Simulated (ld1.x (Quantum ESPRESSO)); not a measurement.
**Iron: generating and testing a TM potential**

Task: generate the file, and judge it by its errors in other configurations, its logarithmic derivatives, its ghosts and its cutoff.

The numbers are computed with ld1.x (Quantum ESPRESSO) 7.5 (PBEsol, scalar-relativistic, spin-unpolarised reference atom).

**1. Settings**

Typed settings, in words:

```
element                 : iron (Fe, Z = 26)
type                    : norm-conserving Troullier–Martins (Kleinman–Bylander form)
frozen core             : [Ne] 3s2
valence charge          : 14
reference configuration : 3p6 3d6 4s2 4p0
partial waves           : 4s (bound): rc 2.15 bohr; 3p (bound): rc 0.90 bohr; 3d (bound): rc 1.10 bohr
local potential         : the d channel
core correction         : a·sin(br)/r model core, default radius (core density twice the valence density)
```

**2. The generation run**

The input, Fe.in:

```
 &input
   title='Fe', zed=26., rel=1, dft='PBESOL', iswitch=3,
   config='[Ar] 3d6 4s2 4p0',
   nld=3, rlderiv=2.35, eminld=-6.0, emaxld=5.0, deld=0.02
 /
 &inputp
   pseudotype=2, tm=.true., lloc=2,
   nlcc=.true.,
   file_pseudopw='Fe.UPF', file_wfcaegen='ae.wfc', file_wfcncgen='nc.wfc', file_beta='beta', file_chi='chi'
 /
3
4S  1  0   2.00   0.00  2.15  2.15  0.0
3P  2  1   6.00   0.00  0.90  0.90  0.0
3D  3  2   6.00   0.00  1.10  1.10  0.0
 &test
   configts(1)='3p6 3d6 4s2 4p0'
 /
```

Command:

```bash
$ ld1.x < Fe.in > Fe.out
```

Output in Fe.out (without the banner and most projector matrices):

```text
     Program LD1 v.7.5
     --------------------------- All-electron run ----------------------------

     Fe
     scalar relativistic calculation

     atomic number is 26.00
     dft =PBESOL   lsd =0 sic =0 latt =0  beta=0.20 tr2=1.0E-14
     Exchange-correlation= PBESOL
                           (   1   4  10   8   0   0   0)
     mesh =1191 r(mesh) = 101.18024 a.u. xmin = -7.00 dx = 0.01250
     1 Ry =  13.60569312 eV, c = 137.03599908

     n l     nl                  e(Ry)          e(Ha)          e(eV)
     1 0     1S 1( 2.00)      -513.8799      -256.9400     -6991.6928
     2 0     2S 1( 2.00)       -60.1837       -30.0918      -818.8409
     2 1     2P 1( 6.00)       -51.3016       -25.6508      -697.9943
     3 0     3S 1( 2.00)        -6.8917        -3.4458       -93.7661
     3 1     3P 1( 6.00)        -4.4043        -2.2022       -59.9241
     3 2     3D 1( 6.00)        -0.5534        -0.2767        -7.5291
     4 0     4S 1( 2.00)        -0.3903        -0.1952        -5.3104
     4 1     4P 1( 0.00)        -0.0955        -0.0477        -1.2992

     final scf error:  3.1E-15 reached in  33 iterations

     Etot =   -2542.526533 Ry,   -1271.263267 Ha,  -34592.835771 eV

     Ekin =    2572.635545 Ry,    1286.317773 Ha,   35002.489744 eV
     Encl =   -6082.404145 Ry,   -3041.202072 Ha,  -82755.324243 eV
     Eh   =    1075.906622 Ry,     537.953311 Ha,   14638.455326 eV
     Exc  =    -108.664556 Ry,     -54.332278 Ha,   -1478.456598 eV

     normalization and overlap integrals

     s(1S/1S) =  1.000000  <r> =   0.0585  <r2> =    0.0046  r(max) =   0.0385
     s(2S/2S) =  1.000000  <r> =   0.2672  <r2> =    0.0843  r(max) =   0.2213
     s(2P/2P) =  1.000000  <r> =   0.2357  <r2> =    0.0683  r(max) =   0.1790
     s(3S/3S) =  1.000000  <r> =   0.8113  <r2> =    0.7603  r(max) =   0.6990
     s(3P/3P) =  1.000000  <r> =   0.8582  <r2> =    0.8698  r(max) =   0.7167
     s(3D/3D) =  1.000000  <r> =   1.1413  <r2> =    1.7660  r(max) =   0.7078
     s(4S/4S) =  1.000000  <r> =   2.9755  <r2> =   10.3099  r(max) =   2.4095
     s(4P/4P) =  1.000000  <r> =   4.4149  <r2> =   23.5862  r(max) =   3.2933

     ------------------------ End of All-electron run ------------------------

     --------------------- Generating NC pseudopotential ---------------------

      Generating local pot.: lloc=2, matching radius rcloc =   1.1000

      Computing core charge for nlcc:

       r > 0.40 : true rho core
       r < 0.40 : rho core = a sin(br)/r    a=  42.89  b=   6.50

      Integrated core pseudo-charge :   5.40

      Wfc   4S  rcut= 2.153  Using Troullier-Martins method

      Wfc   3P  rcut= 0.898  Using Troullier-Martins method

     ------------------- End of pseudopotential generation -------------------

     [... the all-electron block is printed once more ...]


     Computing logarithmic derivative in   2.36475
     Computing logarithmic derivative in   2.36475
     Computing the partial wave expansion
     R is outside the sphere for l=    0 j= 0.00
     R is outside the sphere for l=    1 j= 0.00
       no projector for channel:   2

     ---------------------- Testing the pseudopotential ----------------------

     Fe
     scalar relativistic calculation

     atomic number is 26.00   valence charge is 14.00
     dft =PBESOL   lsd =0 sic =0 latt =0  beta=0.20 tr2=1.0E-14
     mesh =1191 r(mesh) = 101.18024 xmin = -7.00 dx = 0.01250

     n l     nl             e AE (Ry)        e PS (Ry)    De AE-PS (Ry)
     2 1     3P   1( 6.00)       -4.40434       -4.40445        0.00011
     3 2     3D   1( 6.00)       -0.55338       -0.55338       -0.00000
     1 0     4S   1( 2.00)       -0.39031       -0.39031        0.00000
     3 1     4P   1( 0.00)       -0.09549       -0.09454       -0.00095

     eps = 9.5E-16  iter = 17

     Etot =   -2542.526533 Ry,   -1271.263267 Ha,  -34592.835771 eV
     Etotps =  -192.699986 Ry,     -96.349993 Ha,   -2621.816874 eV

     Ekin =     122.555739 Ry,      61.277870 Ha,    1667.455782 eV
     Encl =    -457.988746 Ry,    -228.994373 Ha,   -6231.254335 eV
     Ehrt =     153.041436 Ry,      76.520718 Ha,    2082.234815 eV
     Ecxc =     -38.401624 Ry,     -19.200812 Ha,    -522.480709 eV
     (Ecc =     -13.886139 Ry,      -6.943070 Ha,    -188.930551 eV)
     Epseu=      28.093208 Ry,      14.046604 Ha,     382.227573 eV

     ---------------------- End of pseudopotential test ----------------------
```

Wall time 3.8 s (1 thread of Intel Xeon Platinum 8375C at 2.90GHz, shared host). (Generation and the later configuration tests together.)

All-electron and pseudo partial waves u(r) = r·R(r), from the program's wave files:

| r (bohr) | 4s AE | 4s PS | 3p AE | 3p PS |
| --- | --- | --- | --- | --- |
| 0.108 | 0.0844 | 0.0126 | -0.5643 | 0.0645 |
| 0.215 | 0.1498 | 0.0257 | -0.4277 | 0.2429 |
| 0.322 | -0.0052 | 0.0398 | 0.1350 | 0.4986 |
| 0.430 | -0.1703 | 0.0559 | 0.6607 | 0.7776 |
| 0.538 | -0.2597 | 0.0745 | 0.9945 | 1.0095 |
| 0.645 | -0.2687 | 0.0961 | 1.1416 | 1.1388 |
| 0.752 | -0.2198 | 0.1216 | 1.1574 | 1.1567 |
| 0.860 | -0.1355 | 0.1519 | 1.0927 | 1.0927 |
| 0.968 | -0.0352 | 0.1872 | 0.9864 | 0.9864 |
| 1.075 | 0.0677 | 0.2274 | 0.8656 | 0.8656 |
| 1.182 | 0.1665 | 0.2724 | 0.7444 | 0.7444 |
| 1.290 | 0.2576 | 0.3215 | 0.6299 | 0.6299 |
| 1.398 | 0.3380 | 0.3727 | 0.5272 | 0.5272 |
| 1.505 | 0.4066 | 0.4231 | 0.4384 | 0.4384 |
| 1.612 | 0.4643 | 0.4709 | 0.3623 | 0.3623 |
| 1.720 | 0.5122 | 0.5142 | 0.2974 | 0.2974 |
| 1.828 | 0.5503 | 0.5507 | 0.2432 | 0.2432 |
| 1.935 | 0.5796 | 0.5797 | 0.1987 | 0.1987 |
| 2.042 | 0.6014 | 0.6014 | 0.1619 | 0.1619 |
| 2.150 | 0.6166 | 0.6166 | 0.1314 | 0.1314 |
| 2.258 | 0.6258 | 0.6258 | 0.1065 | 0.1065 |
| 2.365 | 0.6299 | 0.6299 | 0.0863 | 0.0863 |
| 2.472 | 0.6295 | 0.6295 | 0.0699 | 0.0699 |
| 2.580 | 0.6254 | 0.6254 | 0.0564 | 0.0564 |
| 2.688 | 0.6179 | 0.6179 | 0.0455 | 0.0455 |
| 2.795 | 0.6079 | 0.6079 | 0.0367 | 0.0367 |

**3. Transferability test**

The input, Fe.test.in:

```
 &input
   title='Fe', zed=26., rel=1, dft='PBESOL', iswitch=2,
   config='[Ar] 3d6 4s2 4p0'
 /
 &test
   file_pseudo='Fe.UPF', nconf=8,
   configts(1)='3p6 3d6 4s2 4p0',
   configts(2)='3p6 3d6 4s1 4p0',
   configts(3)='3p6 3d6 4s0 4p0',
   configts(4)='3p6 3d5 4s0 4p0',
   configts(5)='3p6 3d7 4s1 4p0',
   configts(6)='3p5 3d6 4s2 4p0',
   configts(7)='3p6 3d6 4s0 4p2',
   configts(8)='3p6 3d5 4s2 4p0'
 /
```

Command:

```bash
$ ld1.x < Fe.test.in > Fe.test.out
```

Fe.test.out, the pseudopotential blocks, each with the warnings that came before it:

```text
     ---------------------- Testing the pseudopotential ----------------------

     Fe
     scalar relativistic calculation

     atomic number is 26.00   valence charge is 14.00
     dft =PBESOL   lsd =0 sic =0 latt =0  beta=0.20 tr2=1.0E-14
     mesh =1191 r(mesh) = 101.18024 xmin = -7.00 dx = 0.01250

     n l     nl             e AE (Ry)        e PS (Ry)    De AE-PS (Ry)
     2 1     3P   1( 6.00)       -4.40434       -4.40445        0.00011
     3 2     3D   1( 6.00)       -0.55338       -0.55338       -0.00000
     1 0     4S   1( 2.00)       -0.39031       -0.39031        0.00000
     3 1     4P   1( 0.00)       -0.09549       -0.09454       -0.00095

     eps = 6.2E-15  iter = 16

     Etot =   -2542.526533 Ry,   -1271.263267 Ha,  -34592.835770 eV
     Etotps =  -192.699985 Ry,     -96.349992 Ha,   -2621.816857 eV

     Ekin =     122.555740 Ry,      61.277870 Ha,    1667.455793 eV
     Encl =    -457.988746 Ry,    -228.994373 Ha,   -6231.254326 eV
     Ehrt =     153.041436 Ry,      76.520718 Ha,    2082.234814 eV
     Ecxc =     -38.401624 Ry,     -19.200812 Ha,    -522.480709 eV
     (Ecc =     -13.886139 Ry,      -6.943070 Ha,    -188.930551 eV)
     Epseu=      28.093208 Ry,      14.046604 Ha,     382.227571 eV

     ---------------------- End of pseudopotential test ----------------------

     ---------------------- Testing the pseudopotential ----------------------

     Fe
     [...]
     n l     nl             e AE (Ry)        e PS (Ry)    De AE-PS (Ry)
     2 1     3P   1( 6.00)       -5.03237       -5.02637       -0.00600  !
     3 2     3D   1( 6.00)       -1.17477       -1.17053       -0.00425
     1 0     4S   1( 1.00)       -0.90596       -0.90694        0.00098
     3 1     4P   1( 0.00)       -0.53612       -0.53400       -0.00211

     eps = 4.9E-15  iter = 16

     Etot =   -2541.883795 Ry,   -1270.941898 Ha,  -34584.090871 eV
     Etotps =  -192.056845 Ry,     -96.028423 Ha,   -2613.066496 eV
     dEtot_ae =       0.642738 Ry
     dEtot_ps =       0.643140 Ry,   Delta E=      -0.000401 Ry

     [...]
     ---------------------- End of pseudopotential test ----------------------

     ---------------------- Testing the pseudopotential ----------------------

     Fe
     [...]
     n l     nl             e AE (Ry)        e PS (Ry)    De AE-PS (Ry)
     2 1     3P   1( 6.00)       -5.75858       -5.74669       -0.01190  !
     3 2     3D   1( 6.00)       -1.88776       -1.88000       -0.00776  !
     1 0     4S   1( 0.00)       -1.46946       -1.47522        0.00576  !
     3 1     4P   1( 0.00)       -1.03466       -1.03282       -0.00185

     eps = 1.5E-15  iter = 14

     Etot =   -2540.699320 Ry,   -1270.349660 Ha,  -34567.975261 eV
     Etotps =  -190.869426 Ry,     -95.434713 Ha,   -2596.910835 eV
     dEtot_ae =       1.827214 Ry
     dEtot_ps =       1.830559 Ry,   Delta E=      -0.003345 Ry

     [...]
     ---------------------- End of pseudopotential test ----------------------

     Warning: n=1, l=0 expected 0 nodes, found 1
     ---------------------- Testing the pseudopotential ----------------------

     Fe
     [...]
     n l     nl             e AE (Ry)        e PS (Ry)    De AE-PS (Ry)
     2 1     3P   1( 6.00)       -7.11442       -7.10857       -0.00585  !
     3 2     3D   1( 5.00)       -3.17346       -3.16749       -0.00597  !
     1 0     4S   1( 0.00)       -2.27969       -2.27969        0.00000
     3 1     4P   1( 0.00)       -1.75335       -1.74899       -0.00436

     eps = 7.5E-15  iter = 13

     Etot =   -2538.186606 Ry,   -1269.093303 Ha,  -34533.788044 eV
     Etotps =  -188.363993 Ry,     -94.181997 Ha,   -2562.822687 eV
     dEtot_ae =       4.339928 Ry
     dEtot_ps =       4.335992 Ry,   Delta E=       0.003936 Ry

     [...]
     ---------------------- End of pseudopotential test ----------------------

     ---------------------- Testing the pseudopotential ----------------------

     Fe
     [...]
     n l     nl             e AE (Ry)        e PS (Ry)    De AE-PS (Ry)
     2 1     3P   1( 6.00)       -4.08082       -4.07436       -0.00646  !
     3 2     3D   1( 7.00)       -0.28171       -0.27899       -0.00272
     1 0     4S   1( 1.00)       -0.31314       -0.31692        0.00378
     3 1     4P   1( 0.00)       -0.06039       -0.05986       -0.00054

     eps = 8.7E-15  iter = 15

     Etot =   -2542.585374 Ry,   -1271.292687 Ha,  -34593.636338 eV
     Etotps =  -192.754916 Ry,     -96.377458 Ha,   -2622.564232 eV
     dEtot_ae =      -0.058841 Ry
     dEtot_ps =      -0.054931 Ry,   Delta E=      -0.003910 Ry

     [...]
     ---------------------- End of pseudopotential test ----------------------

     BEWARE! Errors in PS-KS equations
     Warning: n=2, l=1 expected 0 nodes, found 1
     Warning: n=3, l=2 expected 0 nodes, found 1
     ---------------------- Testing the pseudopotential ----------------------

     Fe
     [...]
     n l     nl             e AE (Ry)        e PS (Ry)    De AE-PS (Ry)
     2 1     3P   1( 5.00)       -5.57404       -7.18628        1.61224  !
     3 2     3D   1( 6.00)       -1.64488       -3.23705        1.59217  !
     1 0     4S   1( 2.00)       -1.04346       -1.17739        0.13393  !
     3 1     4P   1( 0.00)       -0.62811       -0.80114        0.17303  !

     eps = 2.8E-15  iter = 88

     Etot =   -2537.560710 Ry,   -1268.780355 Ha,  -34525.272295 eV
     Etotps =  -186.773536 Ry,     -93.386768 Ha,   -2541.183415 eV
     dEtot_ae =       4.965824 Ry
     dEtot_ps =       5.926449 Ry,   Delta E=      -0.960625 Ry

     [...]
     ---------------------- End of pseudopotential test ----------------------

     ---------------------- Testing the pseudopotential ----------------------

     Fe
     [...]
     n l     nl             e AE (Ry)        e PS (Ry)    De AE-PS (Ry)
     2 1     3P   1( 6.00)       -4.64402       -4.63621       -0.00780  !
     3 2     3D   1( 6.00)       -0.78319       -0.77863       -0.00456
     1 0     4S   1( 0.00)       -0.53062       -0.53451        0.00389
     3 1     4P   1( 2.00)       -0.20327       -0.20327       -0.00000

     eps = 2.9E-15  iter = 17

     Etot =   -2541.902569 Ry,   -1270.951284 Ha,  -34584.346300 eV
     Etotps =  -192.071365 Ry,     -96.035683 Ha,   -2613.264056 eV
     dEtot_ae =       0.623965 Ry
     dEtot_ps =       0.628619 Ry,   Delta E=      -0.004655 Ry

     [...]
     ---------------------- End of pseudopotential test ----------------------

     BEWARE! Errors in PS-KS equations
     ---------------------- Testing the pseudopotential ----------------------

     Fe
     [...]
     n l     nl             e AE (Ry)        e PS (Ry)    De AE-PS (Ry)
     2 1     3P   1( 6.00)       -5.49753       -7.10857        1.61104  !
     3 2     3D   1( 5.00)       -1.58458       -3.16749        1.58290  !
     1 0     4S   1( 2.00)       -1.03486       -1.10089        0.06604  !
     3 1     4P   1( 0.00)       -0.62423       -0.79766        0.17343  !

     eps = 4.7E-15  iter = 25

     Etot =   -2541.480352 Ry,   -1270.740176 Ha,  -34578.601748 eV
     Etotps =  -190.565781 Ry,     -95.282891 Ha,   -2592.779536 eV
     dEtot_ae =       1.046181 Ry
     dEtot_ps =       2.134204 Ry,   Delta E=      -1.088022 Ry

     [...]
     ---------------------- End of pseudopotential test ----------------------
```

2 tests gave no usable energy difference (3p5 3d6 4s2 4p0; 3p6 3d5 4s2 4p0).

The tests as a table, with energies relative to 3p6 3d6 4s2 4p0. A star marks tests that logged a warning.

| valence configuration | charge | ΔE all-electron (eV) | error AE − PS (meV) |
| --- | --- | --- | --- |
| 3p6 3d6 4s1 4p0 | +1 | 8.745 | -5.5 |
| 3p6 3d6 4s0 4p0 | +2 | 24.861 | -46 |
| 3p6 3d5 4s0 4p0 * | +3 | 59.048 | +54 |
| 3p6 3d7 4s1 4p0 | 0 | -0.801 | -53 |
| 3p6 3d6 4s0 4p2 | 0 | 8.489 | -63 |

**4. Does it scatter like the atom?**

Taken from the files of the generation run. The phase is arctan(r·u′/u) with u = r·R, unwrapped, with energies in Ry. A pole is an energy at which the radial function vanishes at the test radius. The pseudo phase is shifted by a multiple of π to meet the all-electron one at the reference energy. Levels narrower than the energy grid can be missing from the poles. The last column is the largest difference on the grid between −1 and +1 Ry.

| channel | radius (bohr) | reference (Ry) | poles AE | poles PS | window around the reference with phases within 0.05 rad (Ry) | largest difference near zero (rad) |
| --- | --- | --- | --- | --- | --- | --- |
| s | 2.37 | -0.39 | 2.37 | 1.54, 3.85 | below 1.1 | 0.035 |
| p | 2.37 | -4.40 | -4.37, 3.48 | -4.37, 3.52 | the whole range | 0.021 |
| d | 2.37 | -0.55 | -0.35 | -0.35 | below 2.0 | 0.003 |

Phases (rad) along the scan:

| E (Ry) | s AE | s PS | p AE | p PS |
| --- | --- | --- | --- | --- |
| -6.00 | 1.386 | 1.380 | 1.384 | 1.384 |
| -5.48 | 1.374 | 1.369 | 1.371 | 1.371 |
| -4.96 | 1.360 | 1.356 | 1.349 | 1.349 |
| -4.44 | 1.344 | 1.340 | 0.309 | 0.302 |
| -3.92 | 1.325 | 1.321 | -1.770 | -1.770 |
| -3.40 | 1.299 | 1.295 | -1.801 | -1.801 |
| -2.88 | 1.265 | 1.260 | -1.828 | -1.828 |
| -2.36 | 1.216 | 1.211 | -1.861 | -1.861 |
| -1.84 | 1.139 | 1.133 | -1.904 | -1.904 |
| -1.32 | 0.998 | 0.992 | -1.968 | -1.968 |
| -0.80 | 0.677 | 0.674 | -2.075 | -2.073 |
| -0.28 | -0.138 | -0.139 | -2.284 | -2.279 |
| 0.24 | -0.957 | -0.974 | -2.789 | -2.774 |
| 0.76 | -1.281 | -1.315 | -3.700 | -3.680 |
| 1.28 | -1.426 | -1.491 | -4.241 | -4.230 |
| 1.80 | -1.509 | -1.681 | -4.465 | -4.458 |
| 2.32 | -1.567 | -3.889 | -4.579 | -4.575 |
| 2.84 | -1.612 | -4.566 | -4.651 | -4.647 |
| 3.36 | -1.652 | -4.663 | -4.702 | -4.698 |
| 3.88 | -1.692 | -4.715 | -4.744 | -4.740 |
| 4.40 | -1.738 | -4.754 | -4.782 | -4.777 |
| 4.92 | -1.795 | -4.788 | -4.820 | -4.815 |

**5. Cutoff and ghost test in a Bessel basis**

A separate test, outside the generator: the pseudo-atom's Hamiltonian at the reference potential is diagonalised in spherical Bessel functions j_l(qr) that vanish at 20 bohr, with q² up to the cutoff.

All-electron valence levels (Ry): 4s -0.3903, 3p -4.4043, 4p -0.0955, 3d -0.5534. The lowest levels of each channel (Ry) by cutoff; the last column sums, over occupied levels, occupation times the distance from the level at 400 Ry. A positive value at high cutoff is not a bound level.

| cutoff (Ry) | s #1 | s #2 | p #1 | p #2 | d #1 | f #1 | Σ f·Δε (mRy) |
| --- | --- | --- | --- | --- | --- | --- | --- |
| 8 | -3.6597 | -0.3870 | -1.5462 | -0.0118 | 0.0589 | 0.1116 | 20829.8 |
| 18 | -14.9669 | -0.3895 | -3.2232 | -0.0565 | 0.0580 | 0.1116 | 10756.5 |
| 35 | -22.8711 | -0.3903 | -4.2603 | -0.0891 | 0.0556 | 0.1116 | 4518.4 |
| 55 | -26.1471 | -0.3903 | -4.3924 | -0.0942 | 0.0109 | 0.1116 | 3457.3 |
| 80 | -27.1815 | -0.3903 | -4.3969 | -0.0945 | -0.2483 | 0.1116 | 1875.4 |
| 120 | -27.4411 | -0.3903 | -4.4028 | -0.0945 | -0.5130 | 0.1116 | 251.9 |
| 180 | -27.4473 | -0.3903 | -4.4042 | -0.0945 | -0.5530 | 0.1116 | 3.1 |
| 200 | -27.4488 | -0.3903 | -4.4042 | -0.0945 | -0.5532 | 0.1116 | 2.2 |
| 260 | -27.4508 | -0.3903 | -4.4044 | -0.0945 | -0.5533 | 0.1116 | 0.7 |
| 350 | -27.4511 | -0.3903 | -4.4044 | -0.0945 | -0.5533 | 0.1116 | 0.1 |
| 400 | -27.4511 | -0.3903 | -4.4044 | -0.0945 | -0.5533 | 0.1116 | 0.0 |

The sum stays within 10 mRy from 180 Ry and within 1 mRy from 260 Ry. The sum leaves out empty levels, which can need more. Ghost test: ghost state, bound below the all-electron valence or empty levels of the same l: s at -373.5 eV.

**6. What came out**

| quantity | value |
| --- | --- |
| cutoffs for 10 and 1 mRy, occupied levels | 180 Ry and 260 Ry |
| bound ghosts | s at -373.49 eV |
| largest test error (AE − PS) | -63 meV, for 3p6 3d6 4s0 4p2 (2 tests unsolved) |
| largest phase difference near zero energy, channels read | 0.035 rad |

What this shows: It has a bound ghost (s), a state that the atom doesn't have, and that rules the file out. By total energies transferability is fair where solved: the largest error is 63 meV on 8.5 eV, for 3p6 3d6 4s0 4p2. Of the tests 2 gave no usable energy difference, which is a warning in itself. It counts as very hard, with 180 Ry needed at the looser tolerance. The slowest occupied level is 3d: taken alone it needs 180 Ry to come within 1 mRy, against 140 Ry for 3p. Of the channels read, s scatters worst near zero energy, by up to 0.03 rad. All of this concerns the isolated atom, not yet a solid.
